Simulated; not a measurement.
# NbCrC3: a trial structure relaxed, part 4 of 4

Where does this trial cell of NbCrC3 go when cell and atoms are let free, and does the end survive a random kick?

DFT PBE, scalar-relativistic, plane waves, PAW.

### Step 9. Spin check on a coarse mesh (after the kick)

Input file input.yaml:

```yaml
crystal:
  lattice:
    - [3.4251128896, 0.0, 0.0]
    - [-0.935169276, 3.8448908759, 0.0]
    - [-0.6770884374, -1.7676769408, 7.6461868922]
  atoms:
    - { symbol: Nb, position: [0.8746727748, 0.1471900571, 0.971633759], spin: 1.0 }
    - { symbol: Nb, position: [0.9684893978, 0.1196004416, 0.5070927671], spin: 1.0 }
    - { symbol: Cr, position: [0.5432443915, 0.4023705572, 0.2731906514], spin: 3.0 }
    - { symbol: Cr, position: [0.4646572579, 0.5055453785, 0.7809188892], spin: 3.0 }
    - { symbol: C, position: [0.535500323, 0.574959811, 0.0409062161] }
    - { symbol: C, position: [0.6718421576, 0.5515052973, 0.5345032518] }
    - { symbol: C, position: [0.6536622575, 0.8735112358, 0.193754943] }
    - { symbol: C, position: [0.3091370631, 0.9862034873, 0.7637682079] }
    - { symbol: C, position: [0.9957180394, 0.1710426161, 0.245058987] }
    - { symbol: C, position: [0.9830763375, 0.6680711181, 0.6891723276] }
basis:
  ecutwfc: 420
kpoints:
  mp_grid: { grid: [6, 4, 2] }
hamiltonian:
  xc: pbe
scf:
  occupations: { method: gaussian, width: 0.1 }
  lower_state_search: "off"
output:
  forces: true
  stress: true
  eigenvalues: true
  populations: true
magnetization:
  spin_polarized: true
```

Command:

```console
$ dft run input.yaml --threads 1 --pin off --max-ram 2560MiB --backend cpu --events-out ev --progress --plain --runs-dir out
```

Log (excerpt; [...] marks lines left out):

```text
[...]
SCF converged after 22 iterations
Magnetization: 0.8317 μB (39.4158 up, 38.5842 down)
Absolute magnetization: 1.0167 μB (∫|ρ↑−ρ↓|, with the PAW one-centre terms)
Spin contamination: 0.0868 ħ² per cell (⟨S²⟩ above its minimum at these occupations)
[...]
Free energy (F): -17362.537524 eV
[...]
E sigma→0 (E₀):  -17362.527426 eV
Entropy (-TS):   -0.020198 eV (-2.020 meV/atom)
Fermi energy:    15.560516 eV
[...]
--- Löwdin populations: 10 sites ---
  site symbol       q [e]    m [muB]
     0     Nb     12.2435    -0.0009
     1     Nb     12.2620    -0.0032
     2     Cr     13.4237     0.0484
     3     Cr     13.4638     0.8030
     4      C      4.4612    -0.0073
     5      C      4.4720    -0.0010
     6      C      4.2281     0.0073
     7      C      4.5049     0.0051
     8      C      4.3851     0.0010
     9      C      4.2293    -0.0248
  spilling = 0.004184 (of n_electrons = 78.000000)
```

Wall time 16 s (1 thread of AMD EPYC 9R45 (Zen 5), shared host); peak memory 0.52 GiB.

Site by site:

| atom | moment in the atom's sphere (μB) | Löwdin electrons |
| --- | --- | --- |
| Nb1 | 0.00 | 12.24 |
| Nb2 | 0.00 | 12.26 |
| Cr3 | 0.04 | 13.42 |
| Cr4 | 0.64 | 13.46 |
| C5 | 0.00 | 4.46 |
| C6 | 0.00 | 4.47 |
| C7 | 0.00 | 4.23 |
| C8 | 0.00 | 4.50 |
| C9 | 0.00 | 4.39 |
| C10 | -0.01 | 4.23 |

The Löwdin counts miss 0.33 of the 78 electrons, which the atomic orbitals do not span, so they are no charges.

The same cell is solved with trial moments on Cr and Nb. The largest site moment that stays is 0.64 μB and the cell's total 0.83 μB. The workflow keeps spin only above 0.25 μB on a site, so spin is kept from here on.

### Step 10. Relaxation on the finer mesh (after the kick)

Input file input.yaml:

```yaml
crystal:
  lattice:
    - [3.4251128896, 0.0, 0.0]
    - [-0.935169276, 3.8448908759, 0.0]
    - [-0.6770884374, -1.7676769408, 7.6461868922]
  atoms:
    - { symbol: Nb, position: [0.8746727748, 0.1471900571, 0.971633759] }
    - { symbol: Nb, position: [0.9684893978, 0.1196004416, 0.5070927671] }
    - { symbol: Cr, position: [0.5432443915, 0.4023705572, 0.2731906514] }
    - { symbol: Cr, position: [0.4646572579, 0.5055453785, 0.7809188892], spin: 0.7 }
    - { symbol: C, position: [0.535500323, 0.574959811, 0.0409062161] }
    - { symbol: C, position: [0.6718421576, 0.5515052973, 0.5345032518] }
    - { symbol: C, position: [0.6536622575, 0.8735112358, 0.193754943] }
    - { symbol: C, position: [0.3091370631, 0.9862034873, 0.7637682079] }
    - { symbol: C, position: [0.9957180394, 0.1710426161, 0.245058987] }
    - { symbol: C, position: [0.9830763375, 0.6680711181, 0.6891723276] }
basis:
  ecutwfc: 420
kpoints:
  mp_grid: { grid: [12, 10, 6] }
hamiltonian:
  xc: pbe
scf:
  occupations: { method: gaussian, width: 0.1 }
output:
  forces: true
  stress: true
  eigenvalues: true
  populations: true
magnetization:
  spin_polarized: true
relax:
  adjacent_minimum: "off"
  f_tol: 0.01
  max_steps: 80
  cell: { stress_tol: 0.05 }
```

Command:

```console
$ dft run input.yaml --threads 1 --pin off --max-ram 2560MiB --backend cpu --events-out ev --progress --plain --runs-dir out
```

Log:

```text
Warning: RAYON_NUM_THREADS=1 ignored (pool sized by the plan → 1); use --threads N
[... 10 set-up lines as earlier in the session ...]
Crystal: 10 atoms, lattice volume = 100.694 Å³
Basis set: ecut = 420 eV, 1975 PW (Γ), exchange–correlation on 48×54×108 points (8 copies of the dense FFT grid, shifted against one another)
Bands: 50, of which v1, the nominal top of the filled ones, is band 39 counted from 1 (38 counted from 0)
[... 2 set-up lines as earlier in the session ...]
Magnetic group: BNS 1.1 (UNI 1), of the structure as read, at distance tolerance 4.7e-5 Å
k-points: 364 of 720 (time reversal used)
[... 7 set-up lines as earlier in the session ...]
Initial density: superposition of atomic densities (chi_scale 0.1, normalization cell, long waves kept (reshape's long-wave potential 0.04 eV rms))
Starting moments: Σ|m| = 0.7 μB on 1 of 10 sites
[... 2 set-up lines as earlier in the session ...]
SCF iter   1: F=—  HF=-17378.630584 eV  |F-HF|=—  |Δ(HF+E_count)|=         —  Δρ=1.18e-1 (↑1.18e-1 ↓1.15e-1)  dr2=7.02e1  dr2_m=2.56e-2  M=0.559 μB ∫|m|=0.649 μB  β_m=0.30  ethr=3.10e-3  ⟨swp⟩=5.6  Hψ=130648  notcnv=0
Mixer restart at iter 1: flushing history
preconditioner: auto → Kerker (q_TF=auto, 2.615 Å⁻¹)  [metal: Δε(μ)=0.001 eV  Ē_g=9.759 eV  σ=0.100 eV  W_gap=0.00  n_scr=30 (ndim 8)  ℏωp=25.1 eV  f_vac=0.000  D(μ)=4.40/eV (n_scr^D=40)]
spin=Collinear: Kerker preconditioning applied to the charge; magnetization (m = ρ↑ − ρ↓) channel mixes plain (no charge-response kernel on spin).
SCF iter   2: F=—  HF=-17366.256561 eV  |F-HF|=—  |Δ(HF+E_count)|=    1.24e1  Δρ=5.19e-2 (↑5.10e-2 ↓5.19e-2)  dr2=1.58e1  dr2_m=1.02e-2  M=0.630 μB ∫|m|=0.699 μB  β_m=0.40  ethr=3.10e-3  ⟨swp⟩=3.8  Hψ=87105  notcnv=0  defer=2395
SCF iter   3: F=—  HF=-17362.134688 eV  |F-HF|=—  |Δ(HF+E_count)|=    4.12e0  Δρ=1.67e-2 (↑1.67e-2 ↓1.66e-2)  dr2=8.52e-1  dr2_m=5.73e-3  M=0.634 μB ∫|m|=0.726 μB  β_m=0.54  ethr=3.10e-3  ⟨swp⟩=4.2  Hψ=97917  notcnv=0  defer=2162
SCF iter   4: F=—  HF=-17362.428678 eV  |F-HF|=—  |Δ(HF+E_count)|=   2.94e-1  Δρ=8.58e-3 (↑8.58e-3 ↓7.97e-3)  dr2=3.34e-1  dr2_m=2.14e-3  M=0.648 μB ∫|m|=0.753 μB  β_m=0.68  ethr=1.09e-3  ⟨swp⟩=2.8  Hψ=66714  notcnv=0  defer=2071
SCF iter   5: F=—  HF=-17362.544787 eV  |F-HF|=—  |Δ(HF+E_count)|=   1.16e-1  Δρ=4.00e-3 (↑4.00e-3 ↓3.34e-3)  dr2=1.10e-1  dr2_m=6.59e-4  M=0.670 μB ∫|m|=0.789 μB  β_m=0.84  ethr=4.29e-4  ⟨swp⟩=2.4  Hψ=52985  notcnv=0  defer=2071
SCF iter   6: F=—  HF=-17362.524885 eV  |F-HF|=—  |Δ(HF+E_count)|=         —  Δρ=4.65e-3 (↑3.92e-3 ↓4.65e-3)  dr2=5.12e-2  dr2_m=4.90e-3  M=0.752 μB ∫|m|=0.890 μB  β_m=0.84  ethr=1.41e-4  ⟨swp⟩=2.2  Hψ=57222  notcnv=0  defer=2071
Mixer restart at iter 6: flushing history
SCF iter   7: F=—  HF=-17362.540063 eV  |F-HF|=—  |Δ(HF+E_count)|=   1.52e-2  Δρ=3.80e-3 (↑3.80e-3 ↓3.50e-3)  dr2=4.56e-2  dr2_m=6.12e-4  M=0.761 μB ∫|m|=0.913 μB  β_m=0.67  ethr=6.57e-5  ⟨swp⟩=2.3  Hψ=74713  notcnv=0  defer=2065
SCF iter   8: F=—  HF=-17362.534126 eV  |F-HF|=—  |Δ(HF+E_count)|=   5.94e-3  Δρ=1.48e-3 (↑1.25e-3 ↓1.48e-3)  dr2=3.69e-3  dr2_m=1.06e-3  M=0.773 μB ∫|m|=0.927 μB  β_m=0.83  ethr=5.85e-5  ⟨swp⟩=2.0  Hψ=69297  notcnv=0  defer=2063
[... 20 lines left out ...]
SCF 1 converged in 26 iterations: F = -17362.534440 eV  dr2 = 6.13e-9
relax step   1: F+E_penalty+E_count = -17362.53443964 eV  Δ(F+E_penalty+E_count) = +0.000e0 eV  max|allowed force component| = 1.311e-1 eV/Å  Δτ_max = 0.0000 Å  P = +0.389 GPa  Ω = 100.694 Å³  (26 SCF iters, dr2 threshold 1.00e-7 eV, accepted)
Crystal: 10 atoms, lattice volume = 100.852 Å³
Basis set: ecut = 420 eV, 1981 PW (Γ), exchange–correlation on 48×54×108 points (8 copies of the dense FFT grid, shifted against one another)
Initial density: handed on by an earlier stage of this run
Starting moments: Σ|m| = 0.7 μB on 1 of 10 sites; this step starts from the density that it was given
Initial wavefunctions: those handed on with the density
[... 2 lines left out ...]
preconditioner: auto → Kerker (q_TF=auto, 2.305 Å⁻¹)  [metal: Δε(μ)=0.004 eV  Ē_g=7.922 eV  σ=0.100 eV  W_gap=0.02  n_scr=22 (ndim 8)  ℏωp=25.1 eV  f_vac=0.000  D(μ)=4.65/eV (n_scr^D=42)]
spin=Collinear: Kerker preconditioning applied to the charge; magnetization (m = ρ↑ − ρ↓) channel mixes plain (no charge-response kernel on spin).
[... 8 lines left out ...]
SCF iter  10: F=-17362.537062 eV  HF=-17362.537062 eV  |F-HF|=5.00e-7  |Δ(HF+E_count)|=   4.09e-8  Δρ=8.82e-6 (↑8.82e-6 ↓6.59e-6)  dr2=5.18e-7  dr2_m=2.43e-9  M=0.832 μB ∫|m|=1.013 μB  ethr=5.61e-11  ⟨swp⟩=1.0  Hψ=100506  notcnv=0
SCF 2 converged in 10 iterations: F = -17362.537062 eV  dr2 = 5.18e-7
relax step   2: F+E_penalty+E_count = -17362.53706176 eV  Δ(F+E_penalty+E_count) = -2.622e-3 eV  max|allowed force component| = 9.735e-2 eV/Å  Δτ_max = 0.0084 Å  P = +0.108 GPa  Ω = 100.852 Å³  energy of the carried Pulay correction = -3.328e-4 eV  (10 SCF iters, dr2 threshold 1.00e-6 eV, accepted)
Crystal: 10 atoms, lattice volume = 100.943 Å³
Basis set: ecut = 420 eV, 1983 PW (Γ), exchange–correlation on 48×54×108 points (8 copies of the dense FFT grid, shifted against one another)
iter 1 solved again at ethr=2.54e-6 eV; its pass at ethr=3.10e-3 eV (dr2=1.98e-3 eV) is discarded
SCF iter   1: F=—  HF=-17362.538961 eV  |F-HF|=—  |Δ(HF+E_count)|=         —  Δρ=1.21e-3 (↑1.21e-3 ↓9.57e-4)  dr2=1.86e-3  dr2_m=5.38e-4  M=0.853 μB ∫|m|=1.034 μB  β_m=0.65  ethr=2.54e-6  ⟨swp⟩=2.0  Hψ=156072  notcnv=0
preconditioner: auto → Kerker (q_TF=auto, 2.305 Å⁻¹)  [metal: Δε(μ)=0.002 eV  Ē_g=7.920 eV  σ=0.100 eV  W_gap=0.01  n_scr=22 (ndim 8)  ℏωp=25.1 eV  f_vac=0.000  D(μ)=4.57/eV (n_scr^D=42)]
spin=Collinear: Kerker preconditioning applied to the charge; magnetization (m = ρ↑ − ρ↓) channel mixes plain (no charge-response kernel on spin).
SCF iter   2: F=—  HF=-17362.538541 eV  |F-HF|=—  |Δ(HF+E_count)|=   4.20e-4  Δρ=5.00e-4 (↑4.74e-4 ↓5.00e-4)  dr2=2.75e-4  dr2_m=1.35e-4  M=0.856 μB ∫|m|=1.038 μB  β_m=0.65  ethr=2.38e-6  ⟨swp⟩=2.0  Hψ=60851  notcnv=0
SCF iter   3: F=—  HF=-17362.538555 eV  |F-HF|=—  |Δ(HF+E_count)|=   1.41e-5  Δρ=2.47e-4 (↑2.47e-4 ↓2.05e-4)  dr2=1.01e-4  dr2_m=3.51e-5  M=0.859 μB ∫|m|=1.042 μB  β_m=0.73  ethr=3.52e-7  ⟨swp⟩=2.0  Hψ=64558  notcnv=0
SCF iter   4: F=—  HF=-17362.538549 eV  |F-HF|=—  |Δ(HF+E_count)|=   6.10e-6  Δρ=8.20e-5 (↑6.03e-5 ↓8.20e-5)  dr2=8.89e-6  dr2_m=3.44e-6  M=0.860 μB ∫|m|=1.045 μB  β_m=0.85  ethr=1.29e-7  ⟨swp⟩=2.0  Hψ=46840  notcnv=0
SCF iter   5: F=—  HF=-17362.538554 eV  |F-HF|=—  |Δ(HF+E_count)|=   4.77e-6  Δρ=3.95e-5 (↑1.87e-5 ↓3.95e-5)  dr2=5.78e-6  dr2_m=2.35e-7  M=0.861 μB ∫|m|=1.046 μB  β_m=0.91  ethr=1.14e-8  ⟨swp⟩=2.0  Hψ=51553  notcnv=0
SCF iter   6: F=—  HF=-17362.538556 eV  |F-HF|=—  |Δ(HF+E_count)|=   2.01e-6  Δρ=2.32e-5 (↑2.32e-5 ↓1.49e-5)  dr2=3.15e-6  dr2_m=7.80e-8  M=0.861 μB ∫|m|=1.047 μB  β_m=0.93  ethr=7.41e-9  ⟨swp⟩=2.0  Hψ=63504  notcnv=0
SCF iter   7: F=—  HF=-17362.538556 eV  |F-HF|=—  |Δ(HF+E_count)|=   2.39e-7  Δρ=7.87e-6 (↑7.87e-6 ↓7.59e-6)  dr2=9.91e-7  dr2_m=1.06e-8  M=0.861 μB ∫|m|=1.047 μB  β_m=0.96  ethr=4.04e-9  ⟨swp⟩=2.0  Hψ=44860  notcnv=0
SCF iter   8: F=—  HF=-17362.538556 eV  |F-HF|=—  |Δ(HF+E_count)|=   7.63e-8  Δρ=6.89e-6 (↑6.89e-6 ↓5.74e-6)  dr2=2.56e-7  dr2_m=3.71e-9  M=0.861 μB ∫|m|=1.047 μB  β_m=0.87  ethr=1.27e-9  ⟨swp⟩=2.0  Hψ=50966  notcnv=0
Step cancelled. What follows is not a result of the run: it is the report of the last solve that finished, which converged after 10 SCF iterations.
Magnetization: 0.8321 μB (39.4160 up, 38.5840 down)
Absolute magnetization: 1.0192 μB (∫|ρ↑−ρ↓|, with the PAW one-centre terms)
Spin contamination: 0.0885 ħ² per cell (⟨S²⟩ above its minimum at these occupations)
Per-site moments (μB) at R_I (Å): [(-0.003566635617808717, 0.8821487081716042), (-0.0021220230367024534, 0.8746008538330519), (0.04862926753257837, 0.7650705453399587), (0.635461768808579, 0.815031594999545), (-0.0033346702203448345, 0.6032671384481877), (0.0003961402260773855, 0.6055009475625444), (0.0010101465562682079, 0.5834077263778463), (-0.0002518359982355971, 0.5991480208927389), (0.0004027630230021683, 0.5834077263778463), (-0.01070132734541201, 0.5991480208927389)]
Free energy (F): -17362.537062 eV
Harris-Foulkes:  -17362.537062 eV  (|F-HF|=5.00e-7)
Internal energy: -17362.513923 eV  (E = F + TS)
E sigma→0 (E₀):  -17362.525492 eV
Entropy (-TS):   -0.023139 eV (-2.314 meV/atom)
Fermi energy:    15.528294 eV
--- Per-component energies (eV) ---
  E_band       = -477.484598
  E_kinetic    = 2016.878866
  E_local      = -5267.151297  (includes V_loc(G=0)·N_el)
  E_nonlocal   = 556.268352
  E_hartree    = 2045.703442
  E_xc         = -921.321403
  E_vxc        = -1143.328060  (∫ρ·V_xc dr)
  E_paw        = -9130.445716  (= ΣΔE_a)
  E_vpaw       = -731.551637  (= ΣTr[D̂ρ^β])
  E_aug_tail   = 0.000762  (compensation charges beyond the density's cutoff)
  E_ewald      = -6662.446929
  E_smearing   = -0.023139  (= −TS)
  E_closure    = -0.000000  (closes the sum)
  Σ components = -17362.537062   (vs F -17362.537062, Δ=0.00e0)
--- Forces (eV/Å), atoms counted from 1 ---
  atom   1  Nb     0.00465774     0.00372217    -0.02283934
  atom   2  Nb    -0.01734203    -0.02155569     0.01612760
  atom   3  Cr    -0.01181434    -0.00956363     0.01412830
  atom   4  Cr    -0.04303980     0.09735019     0.05561307
  atom   5  C     -0.00398301    -0.01887159    -0.01954114
  atom   6  C      0.04262284    -0.00149529    -0.00361144
  atom   7  C      0.01677355     0.02679026    -0.00571166
  atom   8  C      0.01278514    -0.04064008     0.01629867
  atom   9  C     -0.00472713    -0.01718162     0.01510980
  atom  10  C      0.00408359    -0.01856590    -0.06558651
  max |Σ_I F_I| component: 1.66e-5 eV/Å
--- Stress (GPa, compression-positive) ---
       -0.381902      -0.100697      -0.048384
       -0.100688       0.091968       0.127931
       -0.048382       0.127935      -0.399173
  P = ⅓ Tr σ = -0.2297 GPa (-2.297 kbar)
--- Band table (eV; the first three rows and the last of 728) ---
  k-point 0 ↑: bands = ["-56.5755", "-56.4218", "-40.2431", "-40.0695", "-28.1314", "-28.1037", "-27.9440", "-27.8444", "-27.7299", "-27.6991", "-16.4991", "-16.3898", "-16.3192", "-16.1866", "-16.0997", "-16.0863", "-1.4369", "-0.7978", "2.5231", "2.8118", "6.7992", "7.5656", "8.2740", "8.9677", "9.2079", "9.5846", "10.2334", "10.2848", "10.7497", "11.1773", "11.5643", "12.0194", "12.4479", "13.1230", "13.4021", "13.9364", "14.3426", "14.8665", "15.1158", "15.8293", "16.0285", "16.6291", "16.9762", "17.2727", "17.4948", "17.9793", "18.1909", "18.6511", "18.8056", "19.1116"]
  k-point 1 ↑: bands = ["-56.5755", "-56.4218", "-40.2431", "-40.0695", "-28.1314", "-28.1037", "-27.9440", "-27.8444", "-27.7298", "-27.6991", "-16.4973", "-16.3890", "-16.3218", "-16.1867", "-16.0997", "-16.0863", "-1.4008", "-0.8412", "2.5291", "2.8143", "6.8391", "7.4782", "8.3361", "8.9099", "9.2096", "9.5480", "10.2612", "10.3381", "10.7789", "11.2164", "11.5302", "11.9662", "12.4692", "13.0321", "13.4716", "13.9911", "14.4138", "14.8654", "15.0732", "15.7234", "16.1973", "16.5434", "16.9304", "17.3284", "17.5413", "17.8903", "18.2017", "18.5436", "18.7871", "19.1233"]
  k-point 2 ↑: bands = ["-56.5755", "-56.4218", "-40.2431", "-40.0695", "-28.1314", "-28.1037", "-27.9440", "-27.8444", "-27.7298", "-27.6991", "-16.4936", "-16.3871", "-16.3275", "-16.1869", "-16.0997", "-16.0864", "-1.3041", "-0.9522", "2.5407", "2.8196", "6.9475", "7.3043", "8.4034", "8.8422", "9.2053", "9.4919", "10.3115", "10.3949", "10.8986", "11.2803", "11.4442", "11.8416", "12.5204", "12.9667", "13.5076", "14.0753", "14.5735", "14.8568", "14.9837", "15.6732", "16.3403", "16.4948", "16.8232", "17.3446", "17.7146", "17.7967", "18.1067", "18.3356", "18.7569", "19.0201"]
  k-point 363 ↓: bands = ["-56.3562", "-55.7836", "-40.2312", "-40.0589", "-27.8880", "-27.8066", "-27.6396", "-27.3060", "-27.2121", "-27.1656", "-16.5012", "-16.4537", "-16.3281", "-16.3137", "-16.2720", "-16.1124", "-0.4169", "-0.2987", "2.5961", "2.7554", "7.0217", "7.4734", "8.0600", "8.5115", "9.0232", "9.2622", "9.6102", "9.9766", "11.0350", "11.2720", "11.7925", "12.4681", "12.9062", "13.3752", "14.2169", "14.3936", "14.6532", "14.9437", "15.2050", "15.6052", "16.5021", "16.8140", "16.8558", "17.0486", "17.4590", "17.6409", "17.8831", "18.1035", "18.4537", "19.0483"]
End of that report.
Error: SIGTERM received: cancelled by the caller after 8 completed SCF iterations
```

Wall time 8.7 min (1 thread of AMD EPYC 9R45 (Zen 5), shared host).

The run hit its time limit, so its numbers aren't used.

### Step 11. Outcome

What follows sums up all 4 parts. Changes of volume or cell count from the first structure of part 1.

| quantity | value |
| --- | --- |
| symmetry at the first end (tolerance 0.05 Å) | space group Pm-3m (No. 221) |
| conventional cell | a = 3.723 Å, b = 3.723 Å, c = 3.723 Å, α = 90.00°, β = 90.00°, γ = 90.00° |
| volume | 10.32 Å³/atom |
| energy over the elements | +1.40 eV/atom |
| gap on the mesh | none (metal) |

The space group Pm-3m (No. 221) is kept, and the volume per atom shrinks by 9.8 % from the first guess. With a positive formation energy it can't be a ground state. The kicked cell fell well below the first end on the coarse mesh, so that end is a saddle point or a shallow minimum. Some metallic runs here have no spin polarisation while others do, so their energies compare only roughly. Other magnetic orders were not searched.
